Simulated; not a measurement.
# Rh: candidate structures

2 trial structures of Rh are relaxed, then compared.

Program: an electronic-structure code. Level of theory: DFT PBE, scalar-relativistic, plane waves, PAW. These are calculated values, not measurements.

**1. The structure to begin with**

It takes space group I4_1/amd (No. 141, tetragonal). The conventional cell has a = 4.699 Å, b = 4.699 Å, c = 2.563 Å, α = 90.00°, β = 90.00°, γ = 90.00°. Rh (site symmetry -4m2) has 6 Rh at 2.44 to 2.56 Å as nearest neighbours.

As a file:

```
CELL_PARAMETERS angstrom
-2.34940 2.34940 1.28164
2.34940 -2.34940 1.28164
2.34940 2.34940 -1.28164
ATOMIC_POSITIONS crystal
Rh 0.00000 0.00000 0.00000
Rh 0.75000 0.25000 0.50000
```

This is candidate A: beta-tin type (I4_1/amd, No. 141).

**2. Quick check of gap, pressure and forces (candidate A)**

The input, input.yaml:

```yaml
crystal:
  lattice:
    - [-2.3493979282, 2.3493979282, 1.2816399384]
    - [2.3493979282, -2.3493979282, 1.2816399384]
    - [2.3493979282, 2.3493979282, -1.2816399384]
  atoms:
    - { symbol: Rh, position: [0.0, 0.0, 0.0] }
    - { symbol: Rh, position: [0.75, 0.25, 0.5] }
basis:
  ecutwfc: 420
kpoints:
  mp_grid: { grid: [8, 8, 8] }
hamiltonian:
  xc: pbe
scf:
  occupations: { method: gaussian, width: 0.1 }
  lower_state_search: "off"
output:
  forces: true
  stress: true
  eigenvalues: true
```

Log, cut to the lines that bear on the results:

```text
Warning: RAYON_NUM_THREADS=1 ignored (pool sized by the plan → 1); use --threads N
[...]
Pseudopotentials: kind: paw
Pseudopotential: Rh, paw, valence charge 17, recommended cutoff 420 eV (normal), Rh.paw
Functional definition: PBE
[...]
Crystal: 2 atoms, lattice volume = 28.297 Å³
Basis set: ecut = 420 eV, 533 PW (Γ), exchange–correlation on 48×48×48 points (8 copies of the dense FFT grid, shifted against one another)
Bands: 21, of which v1, the nominal top of the filled ones, is band 17 counted from 1 (16 counted from 0)
Symmetry: 16 space group operations
Space group: I41/amd (ITA 141), of the structure as read, at distance tolerance 3.0e-5 Å
k-points: 59 of 512
[...]
SCF iter   6: F=-12804.444896 eV  HF=-12804.444896 eV  |F-HF|=3.33e-9  |Δ(HF+E_count)|=   5.62e-8  Δρ=7.86e-6  dr2=7.67e-9  ethr=2.94e-10  ⟨swp⟩=4.3  Hψ=4173  notcnv=0
[...]
SCF converged after 6 iterations
Free energy (F): -12804.444896 eV
[...]
E sigma→0 (E₀):  -12804.436777 eV
Entropy (-TS):   -0.016238 eV (-8.119 meV/atom)
Fermi energy:    21.639823 eV
[...]
--- Forces (eV/Å), atoms counted from 1 ---
  atom   1  Rh    -0.00000000     0.00000000     0.00000000
  atom   2  Rh     0.00000000    -0.00000000     0.00000000
[...]
--- Stress (GPa, compression-positive) ---
       21.224195       0.000000       0.000000
        0.000000      21.224195       0.000000
       -0.000000      -0.000000      33.490177
  P = ⅓ Tr σ = 25.3129 GPa (253.129 kbar)
--- Band table (eV; the first three rows and the last of 59) ---
[... band rows left out ...]
[...]
```

It took 1.4 s on 1 thread of an x86-64 CPU, shared host; peak memory 0.44 GiB.

The probe gives pressure 25.3 GPa, largest force 0.00 eV/Å, gap on this mesh none (metal). Stress or forces are large, so a loose relaxation on a coarse mesh comes first.

**3. A loose first relaxation (candidate A)**

input.yaml: that of step 2 with these lines changed.

```diff
@@ -21 +21,6 @@
   eigenvalues: true
+relax:
+  adjacent_minimum: "off"
+  f_tol: 0.04
+  max_steps: 70
+  cell: { stress_tol: 0.4 }
```

Log:

```text
Warning: RAYON_NUM_THREADS=1 ignored (pool sized by the plan → 1); use --threads N
Engine: dft, x86_64-unknown-linux-gnu
[... 3 set-up lines as earlier in the session ...]
  parameter kappa = 0.804
  parameter beta = 0.06672455060314922
  exchange = pbe_x(kappa = kappa, mu = beta*pi^2/3)
  correlation = pbe_c(beta = beta)
Crystal: 2 atoms, lattice volume = 28.297 Å³
Basis set: ecut = 420 eV, 533 PW (Γ), exchange–correlation on 48×48×48 points (8 copies of the dense FFT grid, shifted against one another)
Bands: 21, of which v1, the nominal top of the filled ones, is band 17 counted from 1 (16 counted from 0)
[... 2 set-up lines as earlier in the session ...]
k-points: 59 of 512
Non-local potential: Rh, projectors of the file, l = 0: 3, l = 1: 2, l = 2: 2, l = 3: 1
PAW form: soft (Blöchl's): semilocal exchange-correlation on the pseudo side does not see the compensation charge
PAW one-centre angular grid: Rh, 590 points (default); XC on 64 Gauss nodes
Initial density: superposition of atomic densities (neutral atoms: chi_scale 0, normalization atom), corrected by the library's trained network
Initial wavefunctions: pseudopotential atomic-orbital guess
Functional: x = pbe(κ = 0.804, μ = 0.2195149727645171), c = pbe(β = 0.06672455060314922)
SCF iter   1: F=—  HF=-12804.442771 eV  |F-HF|=—  |Δ(HF+E_count)|=         —  Δρ=8.12e-3  dr2=4.08e-3  ethr=1.77e-3  ⟨swp⟩=5.0  Hψ=4991  notcnv=0
preconditioner: auto → Kerker (q_TF=auto, 2.813 Å⁻¹)  [metal: Δε(μ)=0.012 eV  Ē_g=7.353 eV  σ=0.100 eV  W_gap=0.07  n_scr=16 (ndim 8)  ℏωp=29.6 eV  f_vac=0.000  D(μ)=3.22/eV (n_scr^D=44)]
SCF iter   2: F=—  HF=-12804.444685 eV  |F-HF|=—  |Δ(HF+E_count)|=   1.91e-3  Δρ=4.19e-3  dr2=1.21e-3  ethr=1.20e-5  ⟨swp⟩=1.9  Hψ=2127  notcnv=0
SCF iter   3: F=—  HF=-12804.444880 eV  |F-HF|=—  |Δ(HF+E_count)|=   1.95e-4  Δρ=5.85e-4  dr2=5.03e-5  ethr=3.56e-6  ⟨swp⟩=1.0  Hψ=1234  notcnv=0
SCF iter   4: F=—  HF=-12804.444896 eV  |F-HF|=—  |Δ(HF+E_count)|=   1.57e-5  Δρ=1.33e-4  dr2=2.53e-6  ethr=1.48e-7  ⟨swp⟩=2.3  Hψ=1818  notcnv=0
SCF iter   5: F=—  HF=-12804.444896 eV  |F-HF|=—  |Δ(HF+E_count)|=   4.14e-8  Δρ=4.52e-5  dr2=2.62e-7  ethr=7.44e-9  ⟨swp⟩=2.0  Hψ=2085  notcnv=0
SCF iter   6: F=-12804.444896 eV  HF=-12804.444896 eV  |F-HF|=3.37e-9  |Δ(HF+E_count)|=   5.64e-8  Δρ=7.84e-6  dr2=7.62e-9  ethr=2.94e-10  ⟨swp⟩=4.3  Hψ=4185  notcnv=0
SCF 1 converged in 6 iterations: F = -12804.444896 eV  dr2 = 7.62e-9
relax step   1: F+E_penalty+E_count = -12804.44489627 eV  Δ(F+E_penalty+E_count) = +0.000e0 eV  max|allowed force component| = 6.939e-18 eV/Å  Δτ_max = 0.0000 Å  P = +25.313 GPa  Ω = 28.297 Å³  (6 SCF iters, dr2 threshold 1.00e-7 eV, accepted)
Crystal: 2 atoms, lattice volume = 31.187 Å³
Basis set: ecut = 420 eV, 601 PW (Γ), exchange–correlation on 48×48×48 points (8 copies of the dense FFT grid, shifted against one another)
Initial density: handed on by an earlier stage of this run
Initial wavefunctions: those handed on with the density
iter 1 solved again at ethr=3.48e-5 eV; its pass at ethr=3.10e-3 eV (dr2=1.18e-2 eV) is discarded
SCF iter   1: F=—  HF=-12804.673287 eV  |F-HF|=—  |Δ(HF+E_count)|=         —  Δρ=6.96e-3  dr2=1.18e-2  ethr=3.48e-5  ⟨swp⟩=2.5  Hψ=7472  notcnv=0
preconditioner: auto → Kerker (q_TF=auto, 2.768 Å⁻¹)  [metal: Δε(μ)=0.008 eV  Ē_g=6.616 eV  σ=0.100 eV  W_gap=0.05  n_scr=16 (ndim 8)  ℏωp=28.2 eV  f_vac=0.000  D(μ)=3.30/eV (n_scr^D=44)]
SCF iter   2: F=—  HF=-12804.671840 eV  |F-HF|=—  |Δ(HF+E_count)|=   1.45e-3  Δρ=3.81e-3  dr2=3.23e-3  ethr=3.47e-5  ⟨swp⟩=1.8  Hψ=1618  notcnv=0
SCF iter   3: F=—  HF=-12804.671537 eV  |F-HF|=—  |Δ(HF+E_count)|=   3.03e-4  Δρ=6.80e-4  dr2=1.07e-4  ethr=9.51e-6  ⟨swp⟩=2.2  Hψ=1750  notcnv=0
SCF iter   4: F=—  HF=-12804.671561 eV  |F-HF|=—  |Δ(HF+E_count)|=   2.42e-5  Δρ=1.36e-4  dr2=3.52e-6  ethr=3.14e-7  ⟨swp⟩=2.5  Hψ=1873  notcnv=0
SCF iter   5: F=—  HF=-12804.671563 eV  |F-HF|=—  |Δ(HF+E_count)|=   1.68e-6  Δρ=3.58e-5  dr2=2.83e-7  ethr=1.04e-8  ⟨swp⟩=2.5  Hψ=1693  notcnv=0
SCF iter   6: F=-12804.671563 eV  HF=-12804.671563 eV  |F-HF|=1.83e-9  |Δ(HF+E_count)|=   3.00e-8  Δρ=8.67e-6  dr2=1.52e-8  ethr=5.88e-10  ⟨swp⟩=4.4  Hψ=4372  notcnv=0
SCF 2 converged in 6 iterations: F = -12804.671563 eV  dr2 = 1.52e-8
relax step   2: F+E_penalty+E_count = -12804.67156285 eV  Δ(F+E_penalty+E_count) = -2.267e-1 eV  max|allowed force component| = 1.388e-17 eV/Å  Δτ_max = 0.0000 Å  P = -0.006 GPa  Ω = 31.187 Å³  energy of the carried Pulay correction = -2.210e-3 eV  (6 SCF iters, dr2 threshold 2.00e-7 eV, accepted)
Crystal: 2 atoms, lattice volume = 31.214 Å³
iter 1 solved again at ethr=1.14e-7 eV; its pass at ethr=3.10e-3 eV (dr2=3.89e-5 eV) is discarded
SCF iter   1: F=—  HF=-12804.674898 eV  |F-HF|=—  |Δ(HF+E_count)|=         —  Δρ=8.80e-4  dr2=4.83e-5  ethr=1.14e-7  ⟨swp⟩=2.0  Hψ=7298  notcnv=0
preconditioner: auto → Kerker (q_TF=auto, 2.767 Å⁻¹)  [metal: Δε(μ)=0.008 eV  Ē_g=6.590 eV  σ=0.100 eV  W_gap=0.05  n_scr=16 (ndim 8)  ℏωp=28.2 eV  f_vac=0.000  D(μ)=3.20/eV (n_scr^D=44)]
SCF iter   2: F=—  HF=-12804.674927 eV  |F-HF|=—  |Δ(HF+E_count)|=   2.89e-5  Δρ=4.31e-4  dr2=1.35e-5  ethr=1.14e-7  ⟨swp⟩=1.0  Hψ=1239  notcnv=0
SCF iter   3: F=—  HF=-12804.674928 eV  |F-HF|=—  |Δ(HF+E_count)|=   1.16e-6  Δρ=6.05e-5  dr2=7.90e-7  ethr=3.98e-8  ⟨swp⟩=1.0  Hψ=1239  notcnv=0
iter 4 did not close the SCF: its close was put off for the readings that it lacked (scf_convergence_deferred on its scf_iter line)
SCF iter   4: F=-12804.674928 eV  HF=-12804.674928 eV  |F-HF|=1.70e-9  |Δ(HF+E_count)|=   1.16e-8  Δρ=1.76e-5  dr2=2.49e-8  ethr=2.32e-9  ⟨swp⟩=2.1  Hψ=1737  notcnv=0
iter 5 did not close the SCF: its close was put off for the readings that it lacked (scf_convergence_deferred on its scf_iter line)
SCF iter   5: F=-12804.674928 eV  HF=-12804.674928 eV  |F-HF|=7.35e-10  |Δ(HF+E_count)|=   3.62e-9  Δρ=5.23e-6  dr2=2.65e-9  ethr=7.31e-11  ⟨swp⟩=2.1  Hψ=2140  notcnv=0
SCF iter   6: F=-12804.674928 eV  HF=-12804.674928 eV  |F-HF|=3.64e-12  |Δ(HF+E_count)|=  1.64e-10  Δρ=6.65e-7  dr2=6.92e-11  ethr=7.80e-12  ⟨swp⟩=1.3  Hψ=3195  notcnv=0
SCF 3 converged in 6 iterations: F = -12804.674928 eV  dr2 = 6.92e-11
relax step   3: F+E_penalty+E_count = -12804.67492773 eV  Δ(F+E_penalty+E_count) = -3.365e-3 eV  max|allowed force component| = 4.163e-17 eV/Å  Δτ_max = 0.0000 Å  P = -0.099 GPa  Ω = 31.214 Å³  energy of the carried Pulay correction = -2.217e-3 eV  (6 SCF iters, dr2 threshold 2.00e-7 eV, accepted)
Crystal: 2 atoms, lattice volume = 31.215 Å³
iter 1 solved again at ethr=9.73e-8 eV; its pass at ethr=3.10e-3 eV (dr2=3.31e-5 eV) is discarded
SCF iter   1: F=—  HF=-12804.676025 eV  |F-HF|=—  |Δ(HF+E_count)|=         —  Δρ=7.96e-4  dr2=3.89e-5  ethr=9.73e-8  ⟨swp⟩=2.0  Hψ=7294  notcnv=0
preconditioner: auto → Kerker (q_TF=auto, 2.767 Å⁻¹)  [metal: Δε(μ)=0.020 eV  Ē_g=6.588 eV  σ=0.100 eV  W_gap=0.11  n_scr=16 (ndim 8)  ℏωp=28.2 eV  f_vac=0.000  D(μ)=3.10/eV (n_scr^D=44)]
SCF iter   2: F=—  HF=-12804.676055 eV  |F-HF|=—  |Δ(HF+E_count)|=   2.98e-5  Δρ=4.05e-4  dr2=1.21e-5  ethr=9.73e-8  ⟨swp⟩=1.0  Hψ=1239  notcnv=0
SCF iter   3: F=—  HF=-12804.676056 eV  |F-HF|=—  |Δ(HF+E_count)|=   1.45e-6  Δρ=5.16e-5  dr2=6.33e-7  ethr=3.55e-8  ⟨swp⟩=1.0  Hψ=1239  notcnv=0
iter 4 did not close the SCF: its close was put off for the readings that it lacked (scf_convergence_deferred on its scf_iter line)
SCF iter   4: F=-12804.676056 eV  HF=-12804.676056 eV  |F-HF|=1.33e-9  |Δ(HF+E_count)|=   4.56e-9  Δρ=1.53e-5  dr2=1.88e-8  ethr=1.86e-9  ⟨swp⟩=2.2  Hψ=1769  notcnv=0
iter 5 did not close the SCF: its close was put off for the readings that it lacked (scf_convergence_deferred on its scf_iter line)
SCF iter   5: F=-12804.676056 eV  HF=-12804.676056 eV  |F-HF|=7.44e-10  |Δ(HF+E_count)|=   3.00e-9  Δρ=5.23e-6  dr2=2.51e-9  ethr=5.53e-11  ⟨swp⟩=2.1  Hψ=2176  notcnv=0
SCF iter   6: F=-12804.676056 eV  HF=-12804.676056 eV  |F-HF|=7.28e-12  |Δ(HF+E_count)|=  2.09e-10  Δρ=6.39e-7  dr2=6.67e-11  ethr=7.39e-12  ⟨swp⟩=1.9  Hψ=2934  notcnv=0
SCF 4 converged in 6 iterations: F = -12804.676056 eV  dr2 = 6.67e-11
relax step   4: F+E_penalty+E_count = -12804.67605597 eV  Δ(F+E_penalty+E_count) = -1.128e-3 eV  max|allowed force component| = 2.776e-17 eV/Å  Δτ_max = 0.0000 Å  P = +0.015 GPa  Ω = 31.215 Å³  energy of the carried Pulay correction = -2.205e-3 eV  (6 SCF iters, dr2 threshold 2.00e-7 eV, accepted)
Basis set: ecut = 420 eV, 601 PW (Γ), exchange–correlation on 50×50×50 points (8 copies of the dense FFT grid, shifted against one another)
Initial wavefunctions: pseudopotential atomic-orbital guess (no wavefunctions were taken with the density)
iter 1 solved again at ethr=1.17e-7 eV; its pass at ethr=3.10e-3 eV (dr2=3.96e-5 eV) is discarded
SCF iter   1: F=—  HF=-12804.676145 eV  |F-HF|=—  |Δ(HF+E_count)|=         —  Δρ=1.56e-3  dr2=1.82e-5  ethr=1.17e-7  ⟨swp⟩=3.0  Hψ=8200  notcnv=0
preconditioner: auto → Kerker (q_TF=auto, 2.767 Å⁻¹)  [metal: Δε(μ)=0.020 eV  Ē_g=6.587 eV  σ=0.100 eV  W_gap=0.11  n_scr=16 (ndim 8)  ℏωp=28.2 eV  f_vac=0.000  D(μ)=3.10/eV (n_scr^D=44)]
SCF iter   2: F=—  HF=-12804.677757 eV  |F-HF|=—  |Δ(HF+E_count)|=   1.61e-3  Δρ=7.94e-4  dr2=4.70e-6  ethr=5.35e-8  ⟨swp⟩=1.0  Hψ=1239  notcnv=0
SCF iter   3: F=—  HF=-12804.678314 eV  |F-HF|=—  |Δ(HF+E_count)|=   5.57e-4  Δρ=1.43e-5  dr2=2.24e-8  ethr=1.38e-8  ⟨swp⟩=1.0  Hψ=1239  notcnv=0
SCF iter   4: F=—  HF=-12804.678316 eV  |F-HF|=—  |Δ(HF+E_count)|=   2.09e-6  Δρ=2.51e-6  dr2=6.32e-10  ethr=6.59e-11  ⟨swp⟩=2.0  Hψ=2247  notcnv=0
iter 5 did not close the SCF: its close was put off for the readings that it lacked (scf_convergence_deferred on its scf_iter line)
SCF iter   5: F=-12804.678316 eV  HF=-12804.678316 eV  |F-HF|=3.64e-12  |Δ(HF+E_count)|=  4.66e-10  Δρ=9.21e-7  dr2=1.36e-10  ethr=1.86e-12  ⟨swp⟩=1.1  Hψ=1289  notcnv=0
SCF iter   6: F=-12804.678316 eV  HF=-12804.678316 eV  |F-HF|=1.09e-11  |Δ(HF+E_count)|=  1.46e-11  Δρ=2.52e-7  dr2=1.44e-11  ethr=1.00e-12  ⟨swp⟩=2.0  Hψ=3713  notcnv=0
SCF 5 converged in 6 iterations: F = -12804.678316 eV  dr2 = 1.44e-11
relax step   5: F+E_penalty+E_count = -12804.67831604 eV  Δ(F+E_penalty+E_count) = -2.260e-3 eV  max|allowed force component| = 4.163e-17 eV/Å  Δτ_max = 0.0000 Å  P = +0.046 GPa  Ω = 31.215 Å³  stress off target by 1.68e-1 GPa  SCF on the basis re-selected at this cell (its energy is not comparable with the rows above)  (6 SCF iters)
basis re-selected at this cell: Δ(F+E_penalty+E_count) = -2.260e-3 eV, ΔP = +0.031 GPa vs the last step (what re-selecting the basis moved, of the pressure what is left beyond the Pulay correction that the steps carried, after the strain that the cell walked since its last selection, with what the two solves' SCF thresholds leave and, on support functions, any second-order correction that the steps lacked; it is no measure of the basis error at this ecutwfc). The dense FFT grid was sized anew with the basis: this SCF ran on 25×25×25 points, the steps before it on 24×24×24, so part of this shift can come from that change (see relax.cell in the input reference). This SCF's stress stands 1.68e-1 GPa from its target on what of the cell is left free (relax.cell.stress_tol is 4.00e-1 GPa) and its largest allowed force component is 4.16e-17 eV/Å (relax.f_tol is 4.00e-2 eV/Å): within both
SCF converged after 6 iterations
Free energy (F): -12804.678316 eV
Harris-Foulkes:  -12804.678316 eV  (|F-HF|=1.09e-11)
Internal energy: -12804.662803 eV  (E = F + TS)
E sigma→0 (E₀):  -12804.670559 eV
Entropy (-TS):   -0.015513 eV (-7.757 meV/atom)
Fermi energy:    19.066977 eV
--- Per-component energies (eV) ---
  E_band       = -270.622842
  E_kinetic    = 1145.666182
  E_local      = -3545.481877  (includes V_loc(G=0)·N_el)
  E_nonlocal   = 712.818890
  E_hartree    = 1257.815766
  E_xc         = -442.117554
  E_vxc        = -554.813178  (∫ρ·V_xc dr)
  E_paw        = -7175.253233  (= ΣΔE_a)
  E_vpaw       = -544.446434  (= ΣTr[D̂ρ^β])
  E_aug_tail   = 0.001822  (compensation charges beyond the density's cutoff)
  E_ewald      = -4758.112798
  E_smearing   = -0.015513  (= −TS)
  E_closure    = 0.000000  (closes the sum)
  Σ components = -12804.678316   (vs F -12804.678316, Δ=0.00e0)
--- Forces (eV/Å), atoms counted from 1 ---
  atom   1  Rh    -0.00000000     0.00000000    -0.00000000
  atom   2  Rh     0.00000000    -0.00000000     0.00000000
  max |Σ_I F_I| component: 0.00e0 eV/Å
--- Stress (GPa, compression-positive) ---
       -0.014945       0.000000      -0.000000
        0.000000      -0.014945       0.000000
       -0.000000       0.000000       0.167779
  P = ⅓ Tr σ = 0.0460 GPa (0.460 kbar)
--- Band table (eV; the first three rows and the last of 59) ---
  k-point 0: bands = ["-59.4761", "-59.2759", "-27.6451", "-27.6451", "-27.0299", "-27.0151", "-26.9664", "-26.9664", "12.0483", "13.4188", "14.2692", "15.2236", "15.6643", "18.0578", "18.0578", "18.1345", "18.1345", "19.9829", "20.9777", "25.8826", "25.8826"]
  k-point 1: bands = ["-59.4684", "-59.2835", "-27.6245", "-27.6225", "-27.0684", "-27.0113", "-26.9956", "-26.9538", "12.3039", "13.5966", "14.3806", "15.1343", "15.5518", "18.0131", "18.1670", "18.2347", "18.2568", "19.8057", "20.4550", "24.7961", "26.6944"]
  k-point 2: bands = ["-59.4466", "-59.3051", "-27.5652", "-27.5569", "-27.1499", "-27.0774", "-27.0005", "-26.9462", "13.0160", "14.0716", "14.7187", "14.9702", "15.3449", "17.7210", "18.3737", "18.4145", "18.4933", "19.4093", "19.6408", "22.6174", "28.4706"]
  k-point 58: bands = ["-59.3747", "-59.3747", "-27.7518", "-27.7518", "-27.0256", "-27.0256", "-26.8903", "-26.8903", "14.4138", "14.4138", "15.4984", "15.4984", "17.7732", "17.7732", "18.3344", "18.3344", "18.4430", "18.4430", "19.4196", "19.4196", "26.0083"]
--- Relaxed structure (4 steps of the walk, 4 accepted, 1 SCFs on fresh bases) ---
  F+E_penalty+E_count = -12804.67831604 eV   max|allowed force component| = 4.163e-17 eV/Å   (the final SCF, on the basis selected at the relaxed cell)
  cell:  # Å, volume = 31.2151 Å³
    - [-2.396499543197897, 2.396499543197897, 1.3587835949882063]
    - [2.396499543197897, -2.396499543197897, 1.3587835949882063]
    - [2.396499543197897, 2.396499543197897, -1.3587835949882063]
  atoms:
    - { symbol: Rh, position: [5.123466743516907e-36, -2.985055972723586e-70, 5.123466743516907e-36] }
    - { symbol: Rh, position: [0.75, 0.25, 0.49999999999999994] }
```

Wall time 7.9 s (1 thread of an x86-64 CPU, shared host); peak memory 0.45 GiB.

The steps of the relaxation:

| step | E - E(step 1) (eV/cell) | largest force component (eV/Å) | pressure (GPa) | volume (Å³) |
| --- | --- | --- | --- | --- |
| 1 | 0.0000 | 0.0000 | 25.31 | 28.30 |
| 2 | -0.2267 | 0.0000 | -0.01 | 31.19 |
| 3 | -0.2300 | 0.0000 | -0.10 | 31.21 |
| 4 | -0.2312 | 0.0000 | 0.01 | 31.22 |
| 5 | -0.2334 | 0.0000 | 0.05 | 31.22 |

Step 1 is the start. Step 5 repeats the geometry before it on a plane-wave basis chosen anew for that cell, so its energy need not be comparable with the rows above.

Lengths and angles in the start's conventional setting:

|  | before | after | change |
| --- | --- | --- | --- |
| a (Å) | 4.699 | 4.793 | +2.0 % |
| b (Å) | 4.699 | 4.793 | +2.0 % |
| c (Å) | 2.563 | 2.718 | +6.0 % |
| volume (Å³/atom) | 14.15 | 15.61 | +10.3 % |
| shortest distance (Å) | 2.435 | 2.491 | +2.3 % |
| space group (0.01 Å) | I4_1/amd | I4_1/amd | same |

Forces and stress were held to the start's 16 operations: a distortion of lower symmetry was not tested.

(Continued in part 2 of 4.)
